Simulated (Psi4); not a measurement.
# U-wB97M-V/def2-SVPD run of C2H2FSi (SMILES C#C[SiH]F)

Aim: the vertical electron affinity of C2H2FSi at U-wB97M-V/def2-SVPD, from 2 runs. 

Program for the calculation: Psi4 1.11.

1 further run of the same task is left out (set aside as unsound or not needed). Runs told in other sessions of the task aren't counted.

### 1 The molecule

The species is C2H2FSi (6 atoms), meant as a doublet with charge 0. As SMILES, `C#C[SiH]F`. The coordinates come from a PBE0-D4/def2-TZVP relaxation.

Bond lengths: C1–C2 1.209 Å, C2–Si3 1.806 Å, Si3–F4 1.599 Å, C1–H5 1.066 Å, Si3–H6 1.485 Å. Angles: C1–C2–Si3 173.2°, C2–Si3–F4 109.8°, C2–C1–H5 179.1°, C2–Si3–H6 111.2°, F4–Si3–H6 108.3°.

### 2 A single-point energy at U-wB97M-V/def2-SVPD

c2h2fsi.py reads:

```python
import psi4

psi4.set_memory(2200000000)
psi4.set_num_threads(1)
psi4.set_output_file('run.log', False)

mol = psi4.geometry("""
0 2
C      0.118100    -0.680000    -1.605700
C      0.120400    -0.213700    -0.490100
Si     0.338300     0.466700     1.168800
F     -0.478000    -0.412300     2.226800
H      0.100300    -1.089200    -2.590300
H     -0.157100     1.864400     1.244300
units angstrom
symmetry c1
""")

psi4.set_options({
    'basis': 'def2-SVPD',
    'reference': 'uks',
    'puream': True,
    'e_convergence': 1e-09,
    'd_convergence': 1e-08,
    'scf_type': 'pk',
    'dft_radial_points': 99,
    'dft_spherical_points': 590,
    'maxiter': 100,
})

E = psi4.energy("wb97m-v")
print(f'total energy {E:.8f} hartree = {E * 27.211386:.5f} eV')
for k, v in sorted(psi4.core.scalar_variables().items()):
    print(f'{k:45s} {v:18.10f}')
```

Started as:

```bash
$ python c2h2fsi.py
```

run.log:

```text
[...]
  Running in c1 symmetry.
[...]
  Nuclear repulsion =  130.576000701221830
[...]
  Multiplicity = 2
[...]
  Nalpha       = 19
  Nbeta        = 18
[...]
    Number of basis functions: 103
[...]
   @UKS iter   1:  -466.23610880749737   -7.62118e-01   5.13692e-03 ADIIS/DIIS
[...]
   @UKS iter  16:  -466.39476652930489   -7.84439e-12   6.69064e-09 DIIS
[...]
   @S^2 Observed:                7.535156627E-01
[...]
    Orbital Energies [Eh]
    ---------------------
    Alpha Occupied:
       1A    -66.467915     2A    -24.922823     3A    -10.390005
       4A    -10.366645     5A     -5.506351     6A     -3.827543
       7A     -3.824986     8A     -3.821837     9A     -1.315250
      10A     -0.882269    11A     -0.710628    12A     -0.653729
      13A     -0.590887    14A     -0.577003    15A     -0.566279
      16A     -0.483642    17A     -0.423668    18A     -0.411216
      19A     -0.301912
    Alpha Virtual:
      20A      0.035404    21A      0.060205    22A      0.068370
      23A      0.087714    24A      0.101957    25A      0.123783
[...]
  @UKS Final Energy:  -466.39476652930489
   => Energetics <=
    Nuclear Repulsion Energy =            130.5760007012218296
    One-Electron Energy =                -902.3899748654130235
    Two-Electron Energy =                 337.0187383891237118
    DFT Exchange-Correlation Energy =     -31.7518939284167168
    Empirical Dispersion Energy =           0.0000000000000000
    VV10 Nonlocal Energy =                  0.1523631741793734
    Total Energy =                       -466.3947665293048885
  UHF NO Occupations:
  HONO-2 :   17  A 1.9998485
  HONO-1 :   18  A 1.9985629
[...]
 Multipole Moments:
 ------------------------------------------------------------------------------------
     Multipole            Electronic (a.u.)      Nuclear  (a.u.)        Total (a.u.)
 ------------------------------------------------------------------------------------
 L = 1.  Multiply by 2.5417464519 to convert [e a0] to [Debye]
 Dipole X            :         -0.1157892            0.3634083            0.2476191
 Dipole Y            :         -1.0324501            1.1874886            0.1550385
 Dipole Z            :          3.3446559           -3.9704923           -0.6258364
 Magnitude           :                                                    0.6906688
[...]
```

Standard output:

```text
total energy -466.39476653 hartree = -12691.24802 eV
CURRENT ENERGY                                   -466.3947665293
CURRENT REFERENCE ENERGY                         -466.3947665293
DD SOLVATION ENERGY                                 0.0000000000
DFT FUNCTIONAL TOTAL ENERGY                      -466.3947665293
DFT TOTAL ENERGY                                 -466.3947665293
DFT VV10 ENERGY                                     0.1523631742
DFT XC ENERGY                                     -31.7518939284
GRID ELECTRONS ALPHA                               19.0000008500
GRID ELECTRONS BETA                                18.0000008341
GRID ELECTRONS TOTAL                               37.0000016840
NUCLEAR REPULSION ENERGY                          130.5760007012
ONE-ELECTRON ENERGY                              -902.3899748654
PCM POLARIZATION ENERGY                             0.0000000000
PE ENERGY                                           0.0000000000
SCF ITERATION ENERGY                             -466.3947665293
SCF ITERATIONS                                     16.0000000000
SCF TOTAL ENERGY                                 -466.3947665293
TWO-ELECTRON ENERGY                               337.0187383891
XC GRID RADIAL POINTS                              99.0000000000
XC GRID SPHERICAL POINTS                          590.0000000000
XC GRID TOTAL POINTS                           338034.0000000000
```

Wall time 1.8 min (1 thread of Intel Xeon 6975P-C (Granite Rapids), shared host); peak memory 1.1 GiB.

### 3 The singlet anion

job.dat reads:

```
memory 2.2 GB

molecule m {
  -1 1
  C      0.118100    -0.680000    -1.605700
  C      0.120400    -0.213700    -0.490100
  Si     0.338300     0.466700     1.168800
  F     -0.478000    -0.412300     2.226800
  H      0.100300    -1.089200    -2.590300
  H     -0.157100     1.864400     1.244300
  symmetry c1
  no_reorient
  no_com
}

set basis def2-SVPD
set puream true
set e_convergence 1e-09
set d_convergence 1e-08
set scf_type pk
set dft_radial_points 99
set dft_spherical_points 590

energy("wb97m-v")
print_variables()
```

Started as:

```bash
$ psi4 job.dat job.out -n 1
```

job.out:

```text
[...]
  Running in c1 symmetry.
[...]
  Nuclear repulsion =  130.576000701221858
[...]
  Multiplicity = 1
[...]
  Nalpha       = 19
  Nbeta        = 19
[...]
    Number of basis functions: 103
[...]
   @RKS iter   1:  -466.21135083107214   -7.37360e-01   5.90720e-03 ADIIS/DIIS
[...]
   @RKS iter  15:  -466.43277383025986   -5.34328e-12   4.69168e-09 DIIS
[...]
    Orbital Energies [Eh]
    ---------------------
    Doubly Occupied:
       1A    -66.192963     2A    -24.703410     3A    -10.176944
       4A    -10.171099     5A     -5.235094     6A     -3.555671
       7A     -3.552399     8A     -3.549288     9A     -1.098173
      10A     -0.681562    11A     -0.494853    12A     -0.450933
      13A     -0.375076    14A     -0.360839    15A     -0.348169
      16A     -0.258720    17A     -0.220352    18A     -0.213502
      19A     -0.034767
[...]
  @RKS Final Energy:  -466.43277383025986
   => Energetics <=
    Nuclear Repulsion Energy =            130.5760007012218580
    One-Electron Energy =                -910.7406172215646620
    Two-Electron Energy =                 345.4457279842759476
    DFT Exchange-Correlation Energy =     -31.8685701260097929
    Empirical Dispersion Energy =           0.0000000000000000
    VV10 Nonlocal Energy =                  0.1546848318168244
    Total Energy =                       -466.4327738302598618
[...]
 Multipole Moments:
 ------------------------------------------------------------------------------------
     Multipole            Electronic (a.u.)      Nuclear  (a.u.)        Total (a.u.)
 ------------------------------------------------------------------------------------
 L = 1.  Multiply by 2.5417464519 to convert [e a0] to [Debye]
 Dipole X            :         -4.3278209            3.4173807           -0.9104402
 Dipole Y            :          2.9323931           -3.3332879           -0.4008948
 Dipole Z            :        -44.3831034           42.4878463           -1.8952571
 Magnitude           :                                                    2.1404713
[...]
```

It took 86 s on 1 thread of Intel Xeon 6975P-C (Granite Rapids), shared host; peak memory 1.1 GiB.

### 4 Results

At U-wB97M-V/def2-SVPD:

```
                                                            quantity          value
                                       doublet C2H2FSi: total energy  -466.39477 Eh
                                      doublet C2H2FSi: dipole moment         1.76 D
                 doublet C2H2FSi: HOMO energy (highest over α and β)       -8.22 eV
                  doublet C2H2FSi: LUMO energy (lowest over α and β)       -1.12 eV
                                               doublet C2H2FSi: ⟨S²⟩          0.754
                                         singlet anion: total energy  -466.43277 Eh
                                          singlet anion: HOMO energy       -0.95 eV
                                          singlet anion: LUMO energy        5.34 eV
singlet anion: HOMO–LUMO gap (to an unbound level, set by the basis)        6.29 eV
                   vertical electron affinity (to the singlet anion)       1.034 eV
```

At fixed nuclei the extra electron is bound by 1.03 eV (24 kcal/mol). With no_com the log's rotational constants are taken about the origin, not the centre of mass, so they aren't the molecule's.
